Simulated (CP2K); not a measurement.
# CH5SSb (SbH2(SMe)): GFN2-xTB

What is the energy difference between two shapes of CH5SSb (SbH2(SMe)) at GFN2-xTB? 

Program for the calculation: CP2K 2026.2.

2 further runs of the same task are left out: 2 set aside as unsound or not needed.

**1. The system as given**

The species is CH5SSb (8 atoms), meant as a singlet with charge 0. SMILES: `[H][Sb]([H])[S]C`. The shape comes from GFN2-xTB, which is rough for such elements, and wasn't checked as a minimum. This is one conformer, not always the lowest.

Bond lengths: Sb1–S4 2.416 Å, S4–C5 1.823 Å, Sb1–H2 1.699 Å, Sb1–H3 1.695 Å, C5–H6 1.086 Å, C5–H7 1.085 Å, C5–H8 1.085 Å. Angles: Sb1–S4–C5 100.7°, H2–Sb1–S4 92.1°, H3–Sb1–S4 91.0°, S4–C5–H6 110.3°, S4–C5–H7 106.2°, S4–C5–H8 110.2°, H2–Sb1–H3 88.2°, H6–C5–H7 109.5°, H6–C5–H8 110.9°, H7–C5–H8 109.7°.

**2. The energy at GFN2-xTB**

File molecule.pdb:

```
HETATM    1 Sb   MOL A   1       0.830   1.632   0.241  1.00  0.00          SB
HETATM    2 H    MOL A   1       2.207   1.592  -0.754  1.00  0.00           H
HETATM    3 H    MOL A   1       0.162   2.774  -0.819  1.00  0.00           H
HETATM    4 S    MOL A   1      -0.213  -0.174  -0.979  1.00  0.00           S
HETATM    5 C    MOL A   1      -0.674  -1.285   0.391  1.00  0.00           C
HETATM    6 H    MOL A   1       0.213  -1.611   0.926  1.00  0.00           H
HETATM    7 H    MOL A   1      -1.158  -2.142  -0.065  1.00  0.00           H
HETATM    8 H    MOL A   1      -1.368  -0.787   1.060  1.00  0.00           H
END
```

File gas.inp:

```
&GLOBAL
    PROJECT_NAME gas
    RUN_TYPE ENERGY
    PRINT_LEVEL MEDIUM
&END

&FORCE_EVAL
    METHOD QS
    &DFT
        &QS
            METHOD XTB
            EPS_DEFAULT 1.0E-10
            &XTB
                GFN_TYPE TBLITE
                &TBLITE
                    METHOD GFN2
                &END
                CHECK_ATOMIC_CHARGES F
            &END
        &END
        &POISSON
            PERIODIC NONE
            POISSON_SOLVER ANALYTIC
        &END
        ! self-consistent field
        &SCF
            SCF_GUESS ATOMIC
            EPS_SCF 1.0E-06
            MAX_SCF 150
            ADDED_MOS 2
            &DIAGONALIZATION
                ALGORITHM STANDARD
            &END
            &MIXING
                METHOD DIRECT_P_MIXING
                ALPHA 0.4
            &END
        &END
        &PRINT
            &MOMENTS
                PERIODIC F
                REFERENCE COM
                MAX_MOMENT 1
            &END
            &MO ON
                ENERGIES T
                OCCUPATION_NUMBERS T
                NDIGITS 6
                &EACH
                    QS_SCF 0
                &END
                ADD_LAST NUMERIC
            &END
            &HIRSHFELD OFF
            &END
        &END
    &END
    &SUBSYS
        &CELL
            ABC 19.6 20.9 18
            PERIODIC NONE
        &END
        &TOPOLOGY
            COORD_FILE_NAME molecule.pdb
            COORD_FILE_FORMAT PDB
            CONN_FILE_FORMAT OFF
            &CENTER_COORDINATES
            &END
        &END
    &END
&END
```

Run with:

```
$ OMP_NUM_THREADS=1 cp2k.psmp -i gas.inp > gas.out 2>&1
```

Log:

```text
CP2K| version string:                                       CP2K version 2026.2
[...]
 GLOBAL| Method name                                                        CP2K
[...]
 GLOBAL| Run type                                                         ENERGY
[...]
                             - Atoms:                                          8
[...]
                             - Spherical basis functions:                     27
[...]
 Number of electrons:                                                         20
[...]
  *** SCF run converged in    20 steps ***
[...]
  Fermi energy:                                                -0.26709619031603
[...]
 TB_DIPOLE| Moment [Debye]          0.44034233       0.64224045       2.51727457
 TB_DIPOLE| Derivative [a.u.]       0.00000000       0.00000000       0.00000000
[...]
 ENERGY| Total FORCE_EVAL ( QS ) energy [hartree]            -10.151048019911064
[...]
```

It took 0.86 s on 1 thread of AMD EPYC 9R45 (Zen 5), shared host; peak memory 0.19 GiB.

**3. The distorted shape at the same level**

File molecule.pdb:

```
HETATM    1 Sb   MOL A   1       0.793   1.641   0.207  1.00  0.00          SB
HETATM    2 H    MOL A   1       2.197   1.560  -0.738  1.00  0.00           H
HETATM    3 H    MOL A   1       0.151   2.764  -0.822  1.00  0.00           H
HETATM    4 S    MOL A   1      -0.201  -0.194  -0.940  1.00  0.00           S
HETATM    5 C    MOL A   1      -0.641  -1.287   0.397  1.00  0.00           C
HETATM    6 H    MOL A   1       0.194  -1.616   0.919  1.00  0.00           H
HETATM    7 H    MOL A   1      -1.138  -2.151  -0.048  1.00  0.00           H
HETATM    8 H    MOL A   1      -1.359  -0.801   1.051  1.00  0.00           H
END
```

File qs.inp:

```
&GLOBAL
  PROJECT qs
  RUN_TYPE ENERGY
  PRINT_LEVEL MEDIUM
&END GLOBAL
&FORCE_EVAL
  METHOD QUICKSTEP
  &DFT
    CHARGE 0
    MULTIPLICITY 1
    ! Quickstep
    &QS
      METHOD XTB
      EPS_DEFAULT 1.0E-10
      &XTB
        GFN_TYPE TBLITE
        &TBLITE
          METHOD GFN2
        &END TBLITE
        CHECK_ATOMIC_CHARGES F
      &END XTB
    &END QS
    &POISSON
      PERIODIC NONE
      POISSON_SOLVER ANALYTIC
    &END POISSON
    ! self-consistent field
    &SCF
      SCF_GUESS ATOMIC
      EPS_SCF 1.0E-06
      MAX_SCF 150
      ADDED_MOS 2
      &DIAGONALIZATION
        ALGORITHM STANDARD
      &END DIAGONALIZATION
      &MIXING
        METHOD DIRECT_P_MIXING
        ALPHA 0.4
      &END MIXING
    &END SCF
    &PRINT
      &MOMENTS
        PERIODIC F
        REFERENCE COM
        MAX_MOMENT 1
      &END MOMENTS
      &MO ON
        ENERGIES T
        OCCUPATION_NUMBERS T
        NDIGITS 6
        &EACH
          QS_SCF 0
        &END EACH
        ADD_LAST NUMERIC
      &END MO
      &HIRSHFELD OFF
      &END HIRSHFELD
    &END PRINT
  &END DFT
  ! atoms, cell and kinds
  &SUBSYS
    &CELL
      ABC [angstrom] 19.6 20.9 18
      PERIODIC NONE
    &END CELL
    &TOPOLOGY
      COORD_FILE_NAME molecule.pdb
      COORD_FILE_FORMAT PDB
      CONN_FILE_FORMAT OFF
      &CENTER_COORDINATES
      &END CENTER_COORDINATES
    &END TOPOLOGY
  &END SUBSYS
&END FORCE_EVAL
```

Run with:

```
$ OMP_NUM_THREADS=1 cp2k.psmp -i qs.inp > qs.out 2>&1
```

Log:

```text
CP2K| version string:                                       CP2K version 2026.2
[...]
 GLOBAL| Method name                                                        CP2K
[...]
 GLOBAL| Run type                                                         ENERGY
[...]
                             - Atoms:                                          8
[...]
                             - Spherical basis functions:                     27
[...]
 Number of electrons:                                                         20
[...]
  *** SCF run converged in    19 steps ***
[...]
  Fermi energy:                                                -0.25963546600671
[...]
 TB_DIPOLE| Moment [Debye]          0.35502797       0.70286789       2.35017032
 TB_DIPOLE| Derivative [a.u.]       0.00000000       0.00000000       0.00000000
[...]
 ENERGY| Total FORCE_EVAL ( QS ) energy [hartree]            -10.147980201877415
[...]
```

Run time: 0.84 s. Hardware: 1 thread of AMD EPYC 9R45 (Zen 5), shared host; peak memory 0.19 GiB.

**4. What came out**

Level: GFN2-xTB.

```
                                                  quantity         value
                                 first shape: total energy  -10.15105 Eh
    first shape: dipole moment (from atomic charges alone)        2.63 D
                                  first shape: HOMO energy      -9.83 eV
                                  first shape: LUMO energy      -6.37 eV
                                first shape: HOMO–LUMO gap       3.46 eV
                             distorted shape: total energy  -10.14798 Eh
distorted shape: dipole moment (from atomic charges alone)        2.48 D
                              distorted shape: HOMO energy      -9.86 eV
                              distorted shape: LUMO energy      -6.17 eV
                            distorted shape: HOMO–LUMO gap       3.69 eV
                    energy change with the atoms displaced      0.083 eV
```

With the atoms displaced the energy rises by 0.08 eV (1.9 kcal/mol). The dipole (first shape) comes from point charges on the atoms alone, without atomic dipoles, so it is partial. The dipole (distorted shape) comes from point charges on the atoms alone, without atomic dipoles, so it is partial.
